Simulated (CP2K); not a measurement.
# CBrCl2F (bromodichlorofluoromethane) at PBE/DZVP-MOLOPT-SR-GTH (core potential)

Aim: the vertical singlet–triplet gap of CBrCl2F (bromodichlorofluoromethane) at PBE/DZVP-MOLOPT-SR-GTH (core potential), from 2 runs. 

The results are computed with CP2K 2026.2.

2 further runs of the same task are left out: 1 that didn't finish, 1 set aside as unsound or not needed.

### Step 1. Starting point

The species is CBrCl2F (5 atoms), meant as a singlet with charge 0. As SMILES, `FC(Cl)(Cl)Br`. The shape is that of a PBE0-D4/def2-TZVP optimisation.

Bond lengths: F1–C2 1.332 Å, C2–Cl3 1.756 Å, C2–Cl4 1.756 Å, C2–Br5 1.940 Å. Angles: F1–C2–Cl3 108.7°, F1–C2–Cl4 108.7°, F1–C2–Br5 108.1°, Cl3–C2–Cl4 110.6°, Cl3–C2–Br5 110.4°, Cl4–C2–Br5 110.4°.

### Step 2. The energy at PBE/DZVP-MOLOPT-SR-GTH (core potential)

The input, gas.inp:

```
&FORCE_EVAL
  METHOD QUICKSTEP
  &DFT
    BASIS_SET_FILE_NAME BASIS_MOLOPT
    POTENTIAL_FILE_NAME GTH_POTENTIALS
    &QS
      METHOD GPW
      EPS_DEFAULT 1.0E-10
    &END
    &MGRID
      CUTOFF 400
      REL_CUTOFF 50
      NGRIDS 4
    &END
    &POISSON
      PERIODIC NONE
      POISSON_SOLVER MULTIPOLE
    &END
    &SCF
      SCF_GUESS ATOMIC
      EPS_SCF 1.0E-06
      MAX_SCF 80
      ADDED_MOS 3
      &DIAGONALIZATION
        ALGORITHM STANDARD
      &END
      &MIXING
        METHOD BROYDEN_MIXING
        ALPHA 0.4
        NBUFFER 4
      &END
    &END
    &XC
      &XC_FUNCTIONAL PBE
      &END
    &END
    &PRINT
      &MOMENTS
        PERIODIC F
        REFERENCE COM
        MAX_MOMENT 1
      &END
      &MO ON
        ENERGIES T
        OCCUPATION_NUMBERS T
        NDIGITS 6
        &EACH
          QS_SCF 0
        &END
        ADD_LAST NUMERIC
      &END
      &HIRSHFELD OFF
      &END
    &END
  &END
  &SUBSYS
    &CELL
      ABC 9.8 9.9 9
      PERIODIC NONE
    &END
    &COORD
      F     -0.145400     0.066000     1.392100
      C     -0.007200    -0.045400     0.072100
      Cl     1.255600    -1.218600    -0.263900
      Cl    -1.537300    -0.570800    -0.611000
      Br     0.484000     1.695200    -0.630600
    &END
    &TOPOLOGY
      &CENTER_COORDINATES
      &END
    &END
    &KIND F
      BASIS_SET DZVP-MOLOPT-SR-GTH-q7
      POTENTIAL GTH-PBE-q7
    &END
    &KIND C
      BASIS_SET DZVP-MOLOPT-SR-GTH-q4
      POTENTIAL GTH-PBE-q4
    &END
    &KIND Cl
      BASIS_SET DZVP-MOLOPT-SR-GTH-q7
      POTENTIAL GTH-PBE-q7
    &END
    &KIND Br
      BASIS_SET DZVP-MOLOPT-SR-GTH-q7
      POTENTIAL GTH-PBE-q7
    &END
  &END
&END

&GLOBAL
  PROJECT_NAME gas
  RUN_TYPE ENERGY
  PRINT_LEVEL MEDIUM
&END
```

On the command line:

```sh
$ OMP_NUM_THREADS=1 cp2k.psmp gas.inp > gas.out
```

Output:

```text
CP2K| version string:                                       CP2K version 2026.2
[...]
 GLOBAL| Method name                                                        CP2K
[...]
 GLOBAL| Run type                                                         ENERGY
[...]
 DFT| Spin restricted Kohn-Sham (RKS) calculation                            RKS
 DFT| Multiplicity                                                             1
[...]
 DFT| Charge                                                                   0
[...]
 FUNCTIONAL| PBE:
 QS| Method:                                                                 GPW
[...]
 QS| Density cutoff [a.u.]:                                                200.0
[...]
 QS| Relative density cutoff [a.u.]:                                        25.0
[...]
                             - Atoms:                                          5
[...]
                             - Spherical basis functions:                     65
[...]
 Number of electrons:                                                         32
[...]
     1 NoMix/Diag. 0.40E+00    1.0     0.96665183       -73.4612666555 -7.35E+01
[...]
    15 Broy./Diag. 0.40E+00    1.2     0.00000069       -73.2821488947 -1.11E-05
  *** SCF run converged in    15 steps ***
[...]
  Overlap energy of the core charge distribution:               0.00000002073136
  Self energy of the core charge distribution:               -172.72026583770000
  Core Hamiltonian energy:                                     43.92449463351556
  Hartree energy:                                              70.30661698920990
  Exchange-correlation energy:                                -14.79299470041990
  Total energy:                                               -73.28214889466307
[...]
                     Mulliken Population Analysis
 #  Atom  Element  Kind  Atomic population                           Net charge
       1     F        1          7.036137                             -0.036137
       2     C        2          4.131837                             -0.131837
       3     Cl       3          6.920518                              0.079482
       4     Cl       3          6.919437                              0.080563
       5     Br       4          6.992071                              0.007929
 # Total charge                             32.000000                 -0.000000
[...]
  Dipole moment [Debye]
    X= -0.4190403E-02 Y= -0.1416649E+00 Z= -0.3227132E+00  Total=      0.3524632
 ENERGY| Total FORCE_EVAL ( QS ) energy [hartree]            -73.282148894663067
[...]
```

Run time: 17 s. Hardware: 1 thread of Arm Neoverse V1, shared host; peak memory 1.1 GiB.

### Step 3. The triplet, same level

The input, job.inp:

```
&GLOBAL
   PROJECT job
   RUN_TYPE ENERGY
   PRINT_LEVEL MEDIUM
&END

&FORCE_EVAL
   METHOD Quickstep
   &DFT
      BASIS_SET_FILE_NAME BASIS_MOLOPT
      POTENTIAL_FILE_NAME GTH_POTENTIALS
      MULTIPLICITY 3
      SPIN_POLARIZED T
      &QS
         METHOD GPW
         EPS_DEFAULT 1.0E-10
      &END
      &MGRID
         CUTOFF 400
         REL_CUTOFF 50
         NGRIDS 4
      &END
      &POISSON
         PERIODIC NONE
         POISSON_SOLVER MULTIPOLE
      &END
      &SCF
         SCF_GUESS ATOMIC
         EPS_SCF 1.0E-06
         MAX_SCF 40
         &OT
            MINIMIZER CG
            PRECONDITIONER FULL_ALL
         &END
         &OUTER_SCF
            EPS_SCF 1.0E-06
            MAX_SCF 8
         &END
      &END
      &XC
         &XC_FUNCTIONAL PBE
         &END
      &END
      &PRINT
         &MOMENTS
            PERIODIC F
            REFERENCE COM
            MAX_MOMENT 1
         &END
         &MO_CUBES
            NLUMO 1
            NHOMO -1
            WRITE_CUBE F
         &END
         &HIRSHFELD OFF
         &END
      &END
   &END
   &SUBSYS
      &CELL
         ABC 9.8 9.9 9
         PERIODIC NONE
      &END
      &COORD
         UNIT bohr
         F     -0.2747662     0.1247219     2.6306877
         C     -0.0136060    -0.0857936     0.1362493
         Cl     2.3727401    -2.3028203    -0.4986987
         Cl    -2.9050760    -1.0786557    -1.1546227
         Br     0.9146274     3.2034637    -1.1916613
      &END
      &TOPOLOGY
         &CENTER_COORDINATES
         &END
      &END
      &KIND F
         BASIS_SET DZVP-MOLOPT-SR-GTH-q7
         POTENTIAL GTH-PBE-q7
      &END
      &KIND C
         BASIS_SET DZVP-MOLOPT-SR-GTH-q4
         POTENTIAL GTH-PBE-q4
      &END
      &KIND Cl
         BASIS_SET DZVP-MOLOPT-SR-GTH-q7
         POTENTIAL GTH-PBE-q7
      &END
      &KIND Br
         BASIS_SET DZVP-MOLOPT-SR-GTH-q7
         POTENTIAL GTH-PBE-q7
      &END
   &END
&END
```

On the command line:

```sh
$ OMP_NUM_THREADS=1 cp2k.psmp job.inp > job.out
```

Output:

```text
CP2K| version string:                                       CP2K version 2026.2
[...]
 GLOBAL| Method name                                                        CP2K
[...]
 GLOBAL| Run type                                                         ENERGY
[...]
 DFT| Spin unrestricted (spin-polarized) Kohn-Sham calculation               UKS
 DFT| Multiplicity                                                             3
[...]
 DFT| Charge                                                                   0
[...]
 FUNCTIONAL| PBE:
 QS| Method:                                                                 GPW
[...]
 QS| Density cutoff [a.u.]:                                                200.0
[...]
 QS| Relative density cutoff [a.u.]:                                        25.0
[...]
                             - Atoms:                                          5
[...]
                             - Spherical basis functions:                     65
[...]
 Number of electrons:                                                         17
[...]
     1 OT CG       0.15E+00    1.5     0.06802667       -71.5680589957 -7.16E+01
[...]
    11 OT CG       0.38E+00    1.7     0.00000042       -73.1111113696 -5.68E-10
  *** SCF run converged in    11 steps ***
[...]
  Overlap energy of the core charge distribution:               0.00000002073137
  Self energy of the core charge distribution:               -172.72026583770000
  Core Hamiltonian energy:                                     44.21393751781066
  Hartree energy:                                              70.21404554042708
  Exchange-correlation energy:                                -14.81882861090277
  Total energy:                                               -73.11111136963368
[...]
                     Mulliken Population Analysis
 #  Atom  Element  Kind  Atomic population (alpha,beta) Net charge  Spin moment
       1     F        1         3.534961     3.531436    -0.066396     0.003525
       2     C        2         2.284435     1.870374    -0.154809     0.414060
       3     Cl       3         3.620859     3.309711     0.069430     0.311149
       4     Cl       3         3.621132     3.310986     0.067882     0.310145
       5     Br       4         3.938614     2.977493     0.083893     0.961120
 # Total charge and spin       17.000000    15.000000    -0.000000     2.000000
[...]
  Dipole moment [Debye]
    X=  0.4858861E-01 Y= -0.2876509E-01 Z= -0.3449271E+00  Total=      0.3495182
[...]
 HOMO - LUMO gap [eV] :    0.248868
 ENERGY| Total FORCE_EVAL ( QS ) energy [hartree]            -73.111111369633676
[...]
```

It took 2.2 min on 1 thread of Arm Neoverse V1, shared host; peak memory 0.92 GiB.

### Step 4. Results

Level: PBE/DZVP-MOLOPT-SR-GTH (core potential).

| quantity | value |
| --- | --- |
| singlet: total energy | -73.28215 Eh |
| singlet: dipole moment | 0.35 D |
| singlet: HOMO energy | -7.13 eV |
| singlet: LUMO energy | -2.46 eV |
| singlet: HOMO–LUMO gap | 4.67 eV |
| triplet: total energy | -73.11111 Eh |
| triplet: dipole moment | 0.35 D |
| triplet: HOMO energy (highest over α and β) | -2.46 eV |
| triplet: ⟨S²⟩ | 2.003 |
| vertical energy of the triplet above the singlet | 4.654 eV |

In words: At this shape the triplet lies 4.65 eV (449 kJ/mol) above the singlet.
